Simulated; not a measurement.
# TaGa3: a trial structure relaxed

The task: take a trial cell of TaGa3 to zero force and stress.

Computed with an electronic-structure code (DFT PBE, scalar-relativistic, plane waves, PAW, unless a step's input says otherwise).

1 further run of the same task is left out (it didn't finish).

### Step 1. Starting point

Symmetry: Fm-3m, No. 225, cubic system. Conventional cell: a = 6.859 Å, b = 6.859 Å, c = 6.859 Å, α = 90.00°, β = 90.00°, γ = 90.00°. Ta (site symmetry m-3m) is surrounded by 8 Ga at 2.97 Å. Around Ga (site symmetry -43m) lie 4 Ta at 2.97 Å and 4 Ga at 2.97 Å. Ga (site symmetry m-3m) is surrounded by 8 Ga at 2.97 Å.

Structure file:

```
Ta Ga
1.0
     0.00000    3.42961    3.42961
     3.42961    0.00000    3.42961
     3.42961    3.42961    0.00000
Ta Ga
1 3
Direct
  0.00000 0.00000 0.00000
  0.25000 0.25000 0.25000
  0.75000 0.75000 0.75000
  0.50000 0.50000 0.50000
```

The cell is invented: random cell by space group and Wyckoff sites (Fm-3m, No. 225). Its size is a rough estimate.

### Step 2. A first look at the guess

input.yaml reads:

```yaml
crystal:
  lattice:
    - [0.0, 3.42960546, 3.42960546]
    - [3.42960546, 0.0, 3.42960546]
    - [3.42960546, 3.42960546, 0.0]
  atoms:
    - { symbol: Ta, position: [0.0, 0.0, 0.0] }
    - { symbol: Ga, position: [0.25, 0.25, 0.25] }
    - { symbol: Ga, position: [0.75, 0.75, 0.75] }
    - { symbol: Ga, position: [0.5, 0.5, 0.5] }
basis:
  ecutwfc: 420
kpoints:
  mp_grid: { grid: [4, 4, 4] }
hamiltonian:
  xc: pbe
scf:
  occupations: { method: gaussian, width: 0.1 }
  lower_state_search: "off"
output:
  forces: true
  stress: true
  eigenvalues: true
```

Launch:

```bash
$ dft run input.yaml --threads 1 --pin off --max-ram 2560MiB --backend cpu --events-out ev --progress --plain --runs-dir out
```

The log of the run, shortened:

```text
Warning: RAYON_NUM_THREADS=1 ignored (pool sized by the plan → 1); use --threads N
[...]
Pseudopotentials: kind: paw
Pseudopotential: Ta, paw, valence charge 13, recommended cutoff 420 eV (normal), Ta.paw
Pseudopotential: Ga, paw, valence charge 13, recommended cutoff 420 eV (normal), Ga.paw
Functional definition: PBE
[...]
Crystal: 4 atoms, lattice volume = 80.679 Å³
Basis set: ecut = 420 eV, 1591 PW (Γ), exchange–correlation on 72×72×72 points (8 copies of the dense FFT grid, shifted against one another)
Bands: 32, of which v1, the nominal top of the filled ones, is band 26 counted from 1 (25 counted from 0)
Symmetry: 48 space group operations
Space group: Fm-3m (ITA 225), of the structure as read, at distance tolerance 4.3e-5 Å
k-points: 8 of 64
[...]
SCF iter   1: F=—  HF=-21279.211713 eV  |F-HF|=—  |Δ(HF+E_count)|=         —  Δρ=1.04e-2  dr2=2.03e-1  ethr=1.77e-3  ⟨swp⟩=5.4  Hψ=1088  notcnv=0
[...]
SCF iter   8: F=-21279.175211 eV  HF=-21279.175211 eV  |F-HF|=9.99e-8  |Δ(HF+E_count)|=   3.04e-8  Δρ=7.71e-6  dr2=9.06e-8  ethr=1.92e-10  ⟨swp⟩=5.9  Hψ=971  notcnv=0
[...]
SCF converged after 8 iterations
Free energy (F): -21279.175211 eV
[...]
E sigma→0 (E₀):  -21279.162191 eV
Entropy (-TS):   -0.026040 eV (-6.510 meV/atom)
Fermi energy:    11.178210 eV
[...]
--- Forces (eV/Å), atoms counted from 1 ---
  atom   1  Ta    -0.00000000     0.00000000     0.00000000
  atom   2  Ga    -0.00000000     0.00000000    -0.00000000
  atom   3  Ga    -0.00000000     0.00000000    -0.00000000
  atom   4  Ga     0.00000000    -0.00000000    -0.00000000
[...]
--- Stress (GPa, compression-positive) ---
      -10.012299      -0.000000      -0.000000
        0.000000     -10.012299      -0.000000
        0.000000       0.000000     -10.012299
  P = ⅓ Tr σ = -10.0123 GPa (-100.123 kbar)
--- Band table (eV; the first three rows and the last of 8) ---
[...]
```

Run time: 4.1 s. Hardware: 1 thread of Intel Xeon at 2.50GHz (Skylake/Cascade Lake), shared host; peak memory 0.36 GiB.

The probe gives pressure -10.0 GPa, largest force 0.00 eV/Å, gap on this mesh none (metal). A guess like this is first relaxed loosely on the coarse mesh.

### Step 3. A loose first relaxation

Edit input.yaml of step 2 so:

```diff
@@ -23 +23,6 @@
   eigenvalues: true
+relax:
+  adjacent_minimum: "off"
+  f_tol: 0.04
+  max_steps: 70
+  cell: { stress_tol: 0.4 }
```

Launch:

```bash
$ dft run input.yaml --threads 1 --pin off --max-ram 2560MiB --backend cpu --events-out ev --progress --plain --runs-dir out
```

The log of the run:

```text
Warning: RAYON_NUM_THREADS=1 ignored (pool sized by the plan → 1); use --threads N
Engine: dft, x86_64-unknown-linux-gnu
[... 4 set-up lines as earlier in the session ...]
  parameter kappa = 0.804
  parameter beta = 0.06672455060314922
  exchange = pbe_x(kappa = kappa, mu = beta*pi^2/3)
  correlation = pbe_c(beta = beta)
Crystal: 4 atoms, lattice volume = 80.679 Å³
Basis set: ecut = 420 eV, 1591 PW (Γ), exchange–correlation on 72×72×72 points (8 copies of the dense FFT grid, shifted against one another)
Bands: 32, of which v1, the nominal top of the filled ones, is band 26 counted from 1 (25 counted from 0)
[... 2 set-up lines as earlier in the session ...]
k-points: 8 of 64
Non-local potential: Ta, projectors of the file, l = 0: 3, l = 1: 2, l = 2: 2, l = 3: 1
Non-local potential: Ga, projectors of the file, l = 0: 2, l = 1: 2, l = 2: 3, l = 3: 1
PAW form: soft (Blöchl's): semilocal exchange-correlation on the pseudo side does not see the compensation charge
PAW one-centre angular grid: Ta, 590 points (default); XC on 64 Gauss nodes
PAW one-centre angular grid: Ga, 590 points (default); XC on 64 Gauss nodes
Initial density: superposition of atomic densities (neutral atoms: chi_scale 0, normalization atom), corrected by the library's trained network
Initial wavefunctions: pseudopotential atomic-orbital guess
Functional: x = pbe(κ = 0.804, μ = 0.2195149727645171), c = pbe(β = 0.06672455060314922)
SCF iter   1: F=—  HF=-21279.211713 eV  |F-HF|=—  |Δ(HF+E_count)|=         —  Δρ=1.04e-2  dr2=2.03e-1  ethr=1.77e-3  ⟨swp⟩=5.4  Hψ=1088  notcnv=0
preconditioner: auto → Kerker (q_TF=auto, 2.536 Å⁻¹)  [metal: Δε(μ)=0.039 eV  Ē_g=13.198 eV  σ=0.100 eV  W_gap=0.21  n_scr=14 (ndim 8)  ℏωp=27.4 eV  f_vac=0.000  D(μ)=4.59/eV (n_scr^D=58)]
SCF iter   2: F=—  HF=-21279.177727 eV  |F-HF|=—  |Δ(HF+E_count)|=   3.40e-2  Δρ=3.86e-3  dr2=1.64e-2  ethr=3.90e-4  ⟨swp⟩=1.6  Hψ=333  notcnv=0  defer=1
SCF iter   3: F=—  HF=-21279.175319 eV  |F-HF|=—  |Δ(HF+E_count)|=   2.41e-3  Δρ=1.53e-3  dr2=1.28e-3  ethr=3.15e-5  ⟨swp⟩=2.8  Hψ=389  notcnv=0  defer=1
SCF iter   4: F=—  HF=-21279.175279 eV  |F-HF|=—  |Δ(HF+E_count)|=   4.00e-5  Δρ=6.86e-4  dr2=2.60e-4  ethr=2.46e-6  ⟨swp⟩=2.0  Hψ=380  notcnv=0  defer=1
SCF iter   5: F=—  HF=-21279.175200 eV  |F-HF|=—  |Δ(HF+E_count)|=   7.90e-5  Δρ=1.72e-4  dr2=3.04e-5  ethr=5.00e-7  ⟨swp⟩=2.0  Hψ=411  notcnv=0  defer=1
SCF iter   6: F=—  HF=-21279.175213 eV  |F-HF|=—  |Δ(HF+E_count)|=   1.24e-5  Δρ=8.75e-5  dr2=1.23e-5  ethr=5.85e-8  ⟨swp⟩=2.0  Hψ=303  notcnv=0  defer=1
SCF iter   7: F=—  HF=-21279.175211 eV  |F-HF|=—  |Δ(HF+E_count)|=   1.75e-6  Δρ=1.34e-5  dr2=1.36e-7  ethr=2.37e-8  ⟨swp⟩=2.0  Hψ=280  notcnv=0  defer=1
SCF iter   8: F=-21279.175211 eV  HF=-21279.175211 eV  |F-HF|=9.99e-8  |Δ(HF+E_count)|=   3.04e-8  Δρ=7.71e-6  dr2=9.06e-8  ethr=1.92e-10  ⟨swp⟩=5.9  Hψ=971  notcnv=0
SCF 1 converged in 8 iterations: F = -21279.175211 eV  dr2 = 9.06e-8
relax step   1: F+E_penalty+E_count = -21279.17521087 eV  Δ(F+E_penalty+E_count) = +0.000e0 eV  max|allowed force component| = 3.007e-17 eV/Å  Δτ_max = 0.0000 Å  P = -10.012 GPa  Ω = 80.679 Å³  (8 SCF iters, dr2 threshold 1.00e-7 eV, accepted)
Crystal: 4 atoms, lattice volume = 69.446 Å³
Basis set: ecut = 420 eV, 1363 PW (Γ), exchange–correlation on 72×72×72 points (8 copies of the dense FFT grid, shifted against one another)
Initial density: handed on by an earlier stage of this run
Initial wavefunctions: those handed on with the density
iter 1 solved again at ethr=4.63e-4 eV; its pass at ethr=3.10e-3 eV (dr2=2.41e-1 eV) is discarded
SCF iter   1: F=—  HF=-21279.632576 eV  |F-HF|=—  |Δ(HF+E_count)|=         —  Δρ=1.14e-2  dr2=2.39e-1  ethr=4.63e-4  ⟨swp⟩=1.0  Hψ=1265  notcnv=0
preconditioner: auto → Kerker (q_TF=auto, 2.600 Å⁻¹)  [metal: Δε(μ)=0.089 eV  Ē_g=13.676 eV  σ=0.100 eV  W_gap=0.46  n_scr=14 (ndim 8)  ℏωp=29.6 eV  f_vac=0.000  D(μ)=5.74/eV (n_scr^D=64)]
SCF iter   2: F=—  HF=-21279.589321 eV  |F-HF|=—  |Δ(HF+E_count)|=   4.33e-2  Δρ=4.24e-3  dr2=2.59e-2  ethr=4.60e-4  ⟨swp⟩=2.0  Hψ=315  notcnv=0
SCF iter   3: F=—  HF=-21279.582335 eV  |F-HF|=—  |Δ(HF+E_count)|=   6.99e-3  Δρ=1.98e-3  dr2=4.18e-3  ethr=4.99e-5  ⟨swp⟩=2.2  Hψ=420  notcnv=0
SCF iter   4: F=—  HF=-21279.581023 eV  |F-HF|=—  |Δ(HF+E_count)|=   1.31e-3  Δρ=8.95e-4  dr2=5.95e-4  ethr=8.04e-6  ⟨swp⟩=2.0  Hψ=416  notcnv=0
SCF iter   5: F=—  HF=-21279.580822 eV  |F-HF|=—  |Δ(HF+E_count)|=   2.00e-4  Δρ=2.19e-4  dr2=2.18e-5  ethr=1.14e-6  ⟨swp⟩=2.0  Hψ=464  notcnv=0
SCF iter   6: F=—  HF=-21279.580823 eV  |F-HF|=—  |Δ(HF+E_count)|=   8.84e-7  Δρ=4.75e-5  dr2=1.95e-6  ethr=4.18e-8  ⟨swp⟩=2.0  Hψ=439  notcnv=0
SCF iter   7: F=-21279.580823 eV  HF=-21279.580823 eV  |F-HF|=3.80e-7  |Δ(HF+E_count)|=   1.02e-7  Δρ=2.05e-5  dr2=1.57e-7  ethr=7.69e-10  ⟨swp⟩=6.0  Hψ=1119  notcnv=0
SCF 2 converged in 7 iterations: F = -21279.580823 eV  dr2 = 1.57e-7
relax step   2: F+E_penalty+E_count = -21279.58082257 eV  Δ(F+E_penalty+E_count) = -4.056e-1 eV  max|allowed force component| = 2.544e-17 eV/Å  Δτ_max = 0.0000 Å  P = +0.160 GPa  Ω = 69.446 Å³  energy of the carried Pulay correction = +3.564e-3 eV  (7 SCF iters, dr2 threshold 4.00e-7 eV, accepted)
Basis set: ecut = 420 eV, 1363 PW (Γ), exchange–correlation on 64×64×64 points (8 copies of the dense FFT grid, shifted against one another)
Initial wavefunctions: pseudopotential atomic-orbital guess (no wavefunctions were taken with the density)
iter 1 solved again at ethr=2.21e-8 eV; its pass at ethr=3.10e-3 eV (dr2=1.15e-5 eV) is discarded
SCF iter   1: F=—  HF=-21279.577572 eV  |F-HF|=—  |Δ(HF+E_count)|=         —  Δρ=2.11e-4  dr2=1.04e-5  ethr=2.21e-8  ⟨swp⟩=3.4  Hψ=1759  notcnv=0
preconditioner: auto → Kerker (q_TF=auto, 2.600 Å⁻¹)  [metal: Δε(μ)=0.095 eV  Ē_g=13.916 eV  σ=0.100 eV  W_gap=0.43  n_scr=14 (ndim 8)  ℏωp=29.6 eV  f_vac=0.000  D(μ)=5.18/eV (n_scr^D=58)]
SCF iter   2: F=—  HF=-21279.577572 eV  |F-HF|=—  |Δ(HF+E_count)|=   1.37e-7  Δρ=2.22e-4  dr2=1.63e-5  ethr=2.00e-8  ⟨swp⟩=2.0  Hψ=408  notcnv=0
SCF iter   3: F=—  HF=-21279.577570 eV  |F-HF|=—  |Δ(HF+E_count)|=   1.65e-6  Δρ=6.46e-5  dr2=1.43e-6  ethr=2.00e-8  ⟨swp⟩=2.0  Hψ=414  notcnv=0
SCF iter   4: F=—  HF=-21279.577573 eV  |F-HF|=—  |Δ(HF+E_count)|=   3.10e-6  Δρ=1.09e-5  dr2=6.78e-8  ethr=2.75e-9  ⟨swp⟩=2.0  Hψ=435  notcnv=0
SCF iter   5: F=—  HF=-21279.577574 eV  |F-HF|=—  |Δ(HF+E_count)|=   1.49e-7  Δρ=4.19e-6  dr2=1.12e-8  ethr=1.30e-10  ⟨swp⟩=2.0  Hψ=435  notcnv=0
SCF iter   6: F=-21279.577574 eV  HF=-21279.577574 eV  |F-HF|=8.73e-11  |Δ(HF+E_count)|=   5.52e-9  Δρ=8.22e-7  dr2=4.24e-10  ethr=4.92e-12  ⟨swp⟩=4.1  Hψ=905  notcnv=0
SCF 3 converged in 6 iterations: F = -21279.577574 eV  dr2 = 4.24e-10
relax step   3: F+E_penalty+E_count = -21279.57757353 eV  Δ(F+E_penalty+E_count) = +3.249e-3 eV  max|allowed force component| = 6.910e-17 eV/Å  Δτ_max = 0.0000 Å  P = +0.147 GPa  Ω = 69.446 Å³  stress off target by 1.47e-1 GPa  SCF on the basis re-selected at this cell (its energy is not comparable with the rows above)  (6 SCF iters)
basis re-selected at this cell: Δ(F+E_penalty+E_count) = +3.249e-3 eV, ΔP = -0.014 GPa vs the last step (what re-selecting the basis moved, of the pressure what is left beyond the Pulay correction that the steps carried, after the strain that the cell walked since its last selection, with what the two solves' SCF thresholds leave and, on support functions, any second-order correction that the steps lacked; it is no measure of the basis error at this ecutwfc). The dense FFT grid was sized anew with the basis: this SCF ran on 32×32×32 points, the steps before it on 36×36×36, so part of this shift can come from that change (see relax.cell in the input reference). This SCF's stress stands 1.47e-1 GPa from its target on what of the cell is left free (relax.cell.stress_tol is 4.00e-1 GPa) and its largest allowed force component is 6.91e-17 eV/Å (relax.f_tol is 4.00e-2 eV/Å): within both
SCF converged after 6 iterations
Free energy (F): -21279.577574 eV
Harris-Foulkes:  -21279.577574 eV  (|F-HF|=8.73e-11)
Internal energy: -21279.551691 eV  (E = F + TS)
E sigma→0 (E₀):  -21279.564632 eV
Entropy (-TS):   -0.025883 eV (-6.471 meV/atom)
Fermi energy:    13.487976 eV
--- Per-component energies (eV) ---
  E_band       = -154.409609
  E_kinetic    = 712.294730
  E_local      = -5692.320363  (includes V_loc(G=0)·N_el)
  E_nonlocal   = 1285.803409
  E_hartree    = 2628.301990
  E_xc         = -425.935083
  E_vxc        = -378.152445  (∫ρ·V_xc dr)
  E_paw        = -14358.449328  (= ΣΔE_a)
  E_vpaw       = -1338.639987  (= ΣTr[D̂ρ^β])
  E_aug_tail   = -0.000245  (compensation charges beyond the density's cutoff)
  E_ewald      = -5429.246800
  E_smearing   = -0.025883  (= −TS)
  E_closure    = 0.000000  (closes the sum)
  Σ components = -21279.577574   (vs F -21279.577574, Δ=0.00e0)
--- Forces (eV/Å), atoms counted from 1 ---
  atom   1  Ta    -0.00000000     0.00000000     0.00000000
  atom   2  Ga    -0.00000000    -0.00000000     0.00000000
  atom   3  Ga    -0.00000000     0.00000000    -0.00000000
  atom   4  Ga     0.00000000    -0.00000000    -0.00000000
  max |Σ_I F_I| component: 6.48e-17 eV/Å
--- Stress (GPa, compression-positive) ---
        0.146527      -0.000000      -0.000000
       -0.000000       0.146527       0.000000
       -0.000000      -0.000000       0.146527
  P = ⅓ Tr σ = 0.1465 GPa (1.465 kbar)
--- Band table (eV; the first three rows and the last of 8) ---
  k-point 0: bands = ["-54.5898", "-21.1226", "-21.1226", "-21.1226", "-1.9037", "-1.9037", "-1.8911", "-1.8911", "-1.8911", "-1.5933", "-1.5933", "-1.5933", "-1.5526", "-1.5526", "-1.4667", "-1.4667", "-1.4667", "-1.4155", "-1.4155", "1.9524", "10.4809", "10.4809", "10.4809", "11.0070", "13.0801", "13.2833", "13.2833", "13.6307", "13.6307", "13.6307", "17.3193", "17.3193"]
  k-point 1: bands = ["-54.5898", "-21.1274", "-21.1233", "-21.1233", "-1.9012", "-1.9012", "-1.8990", "-1.8797", "-1.8797", "-1.5792", "-1.5792", "-1.5678", "-1.5425", "-1.5425", "-1.4978", "-1.4759", "-1.4759", "-1.4362", "-1.4362", "2.6828", "7.6647", "10.4410", "10.4410", "11.0081", "12.3019", "12.3019", "13.9504", "14.2893", "15.5298", "15.5298", "16.3204", "16.3204"]
  k-point 2: bands = ["-54.5898", "-21.1323", "-21.1240", "-21.1240", "-1.9107", "-1.9107", "-1.8946", "-1.8557", "-1.8557", "-1.5574", "-1.5574", "-1.5565", "-1.5306", "-1.5208", "-1.5208", "-1.4985", "-1.4985", "-1.4630", "-1.4630", "4.6040", "4.8943", "10.1461", "10.1461", "10.7553", "12.0632", "13.4791", "13.4791", "13.6089", "13.6089", "17.7801", "17.7801", "17.8937"]
  k-point 7: bands = ["-54.5897", "-21.1291", "-21.1291", "-21.1261", "-1.9120", "-1.9087", "-1.9087", "-1.8703", "-1.8414", "-1.5880", "-1.5686", "-1.5686", "-1.5565", "-1.5247", "-1.4955", "-1.4955", "-1.4635", "-1.4635", "-1.4399", "5.8952", "6.2779", "6.2779", "8.0996", "12.0666", "12.0666", "13.2196", "13.4819", "14.7629", "15.5012", "17.2886", "17.2886", "18.0424"]
--- Relaxed structure (2 steps of the walk, 2 accepted, 1 SCFs on fresh bases) ---
  F+E_penalty+E_count = -21279.57757353 eV   max|allowed force component| = 6.910e-17 eV/Å   (the final SCF, on the basis selected at the relaxed cell)
  cell:  # Å, volume = 69.4459 Å³
    - [-9.681206862501621e-34, 3.262412193825, 3.262412193825]
    - [3.262412193825, -1.2993198683883754e-33, 3.262412193825]
    - [3.262412193825, 3.262412193825, -3.311991821382134e-34]
  atoms:
    - { symbol: Ta, position: [-1.0763237258032013e-33, 1.1394992488394762e-33, 4.89025344984498e-34] }
    - { symbol: Ga, position: [0.25, 0.25, 0.25] }
    - { symbol: Ga, position: [0.75, 0.75, 0.75] }
    - { symbol: Ga, position: [0.5, 0.5, 0.5] }
```

Wall time 12 s (1 thread of Intel Xeon at 2.50GHz (Skylake/Cascade Lake), shared host); peak memory 0.38 GiB.

Step by step:

```
step  energy from step 1 (eV/cell)  largest force component (eV/Å)  pressure (GPa)  volume (Å³)
   1                        0.0000                          0.0000          -10.01        80.68
   2                       -0.4056                          0.0000            0.16        69.45
   3                       -0.4024                          0.0000            0.15        69.45
```

Step 1 is the start. Step 3 repeats the geometry before it on a plane-wave basis chosen anew for that cell, so its energy need not be comparable with the rows above.

Lengths and angles in the start's conventional setting:

|  | before | after | change |
| --- | --- | --- | --- |
| a (Å) | 6.859 | 6.525 | -4.9 % |
| b (Å) | 6.859 | 6.525 | -4.9 % |
| c (Å) | 6.859 | 6.525 | -4.9 % |
| volume (Å³/atom) | 20.17 | 17.36 | -13.9 % |
| shortest distance (Å) | 2.970 | 2.825 | -4.9 % |
| space group (0.01 Å) | Fm-3m | Fm-3m | same |

The run keeps the 48 symmetry operations of the start, so it could not have lowered the symmetry.

(Part 1 of 2 ends here.)
